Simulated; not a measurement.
# GaH2ClO (SMILES [OH][GaH][Cl]) at HF/def2-SVPD

What is the vertical ionisation energy of GaH2ClO at HF/def2-SVPD? 

Program for the calculation: unnamed code.

50 further runs of the same task are left out: 1 that didn't finish, 49 set aside as unsound or not needed. Runs told in other sessions of the task aren't counted.

## Step 1: The system as given

The species is GaH2ClO (5 atoms), meant as a singlet with charge 0. As SMILES, `[OH][GaH][Cl]`. Geometry: relaxed at PBE0-D4/def2-TZVP. This is one conformer, not always the lowest.

Bond lengths: O1–Ga2 1.772 Å, Ga2–Cl3 2.145 Å, O1–H4 0.960 Å, Ga2–H5 1.541 Å. Angles: O1–Ga2–Cl3 115.0°, O1–Ga2–H5 122.5°, Cl3–Ga2–H5 122.5°, Ga2–O1–H4 113.5°.

## Step 2: The energy at HF/def2-SVPD

run.yaml reads:

```yaml
crystal:
  periodic: [false, false, false]
  atoms:
    - {symbol: O, position_ang: [-1.152400, 0.516000, -0.496900]}
    - {symbol: Ga, position_ang: [0.470000, 0.208100, 0.146200]}
    - {symbol: Cl, position_ang: [0.927500, -1.856600, 0.504600]}
    - {symbol: H, position_ang: [-1.672300, -0.281800, -0.622300]}
    - {symbol: H, position_ang: [1.477200, 1.340600, 0.426900]}
basis:
  gaussian:
    orbitals: def2-SVPD
accuracy: high
hamiltonian:
  xc: hf
output:
  orbitals: {seedname: orbitals}
```

Run with:

```sh
dft run run.yaml --threads 1 --pin off --max-ram 3480MiB --events-out events.jsonl --progress --plain --runs-dir runs
```

What it wrote:

```text
Warning: RAYON_NUM_THREADS=1 ignored (pool sized by the plan → 1); use --threads N
Functional definition: HF
  name "HF"
  exchange = exact_x
  correlation = 0
1964 factors; integrals over basis functions are off by at most 4.3e-9 eV
mean field evaluation 1: about -66894.0239 eV, gradient 3.9e1 eV
mean field evaluation 2: about -66894.0629 eV, gradient 3.9e1 eV
mean field evaluation 4: about -66897.1297 eV, gradient 2.6e0 eV
mean field evaluation 8: about -66897.1592 eV, gradient 1.4e-1 eV
mean field evaluation 16: about -66897.1593 eV, gradient 1.8e-8 eV
mean field -66897.15928410 eV, -2458.4252591674 hartree, gradient 1.8e-8 eV, S^2 0.000000; 0 other end points of the search recorded, 0 dependent functions left out
reference -66897.15928410 eV, -2458.4252591674 hartree; 29, 29 occupied and 75, 75 virtual orbitals, 1964 factors
Total energy: -66897.15928410 eV, -2458.4252591674 hartree
```

Wall time 7.8 s (1 thread of Intel Xeon Platinum 8259CL at 2.50GHz (Skylake/Cascade Lake), shared host); peak memory 0.33 GiB.

## Step 3: The doublet cation, same level

run.yaml: that of step 2 with these lines changed.

```diff
@@ -11,5 +11,9 @@
     orbitals: def2-SVPD
-accuracy: high
+total_charge: 1
+magnetization:
+  spin_polarized: true
+  initial_magnetization: 1
 hamiltonian:
   xc: hf
+accuracy: high
 output:
```

Run with:

```sh
dft run run.yaml --threads 1 --pin off --max-ram 3480MiB --events-out events.jsonl --progress --plain --runs-dir runs
```

What it wrote:

```text
Warning: RAYON_NUM_THREADS=1 ignored (pool sized by the plan → 1); use --threads N
[... 4 set-up lines as earlier in the session ...]
1963 factors; integrals over basis functions are off by at most 4.3e-9 eV
mean field evaluation 1: about -66877.0548 eV, gradient 4.3e1 eV
mean field evaluation 2: about -66877.1072 eV, gradient 4.3e1 eV
mean field evaluation 4: about -66884.2821 eV, gradient 1.4e1 eV
mean field evaluation 8: about -66885.6856 eV, gradient 1.4e0 eV
mean field evaluation 16: about -66886.2410 eV, gradient 6.9e-3 eV
mean field evaluation 32: about -66886.1440 eV, gradient 3.1e-1 eV
mean field evaluation 64: about -66885.7810 eV, gradient 1.7e0 eV
mean field evaluation 96: about -66885.3949 eV, gradient 1.1e0 eV
mean field evaluation 128: about -66884.9992 eV, gradient 1.0e0 eV
mean field evaluation 160: about -66878.0955 eV, gradient 1.9e1 eV
mean field evaluation 192: about -66880.9607 eV, gradient 3.5e0 eV
mean field evaluation 224: about -66882.1153 eV, gradient 7.2e0 eV
mean field evaluation 256: about -66882.2726 eV, gradient 3.7e0 eV
mean field evaluation 288: about -66882.5247 eV, gradient 1.6e1 eV
mean field evaluation 320: about -66886.1195 eV, gradient 3.0e-1 eV
mean field evaluation 352: about -66886.1043 eV, gradient 6.8e-1 eV
mean field -66886.67899510 eV, -2458.0401156506 hartree, gradient 1.6e-8 eV, S^2 0.756546; 5 other end points of the search recorded, 0 dependent functions left out
reference -66886.67899510 eV, -2458.0401156506 hartree; 29, 28 occupied and 75, 76 virtual orbitals, 1963 factors
Total energy: -66886.67899510 eV, -2458.0401156506 hartree
```

It took 40 s on 1 thread of Intel Xeon Platinum 8259CL at 2.50GHz (Skylake/Cascade Lake), shared host; peak memory 0.6 GiB.

## Step 4: What came out

Level: HF/def2-SVPD.

| quantity | value |
| --- | --- |
| singlet GaH2ClO: total energy | -2458.42526 Eh |
| singlet GaH2ClO: HOMO energy | -12.44 eV |
| singlet GaH2ClO: LUMO energy | 1.35 eV |
| singlet GaH2ClO: HOMO–LUMO gap | 13.79 eV |
| doublet cation: total energy | -2458.04012 Eh |
| doublet cation: HOMO energy (highest over α and β) | -17.53 eV |
| doublet cation: LUMO energy (lowest over α and β) | -8.25 eV |
| doublet cation: ⟨S²⟩ | 0.757 |
| vertical ionisation energy (to the doublet cation) | 10.480 eV |

What this shows: Removing an electron at fixed nuclei costs 10.48 eV (1011 kJ/mol). −ε(HOMO) before ionisation, 12.44 eV, is 1.96 eV above this ionisation energy.
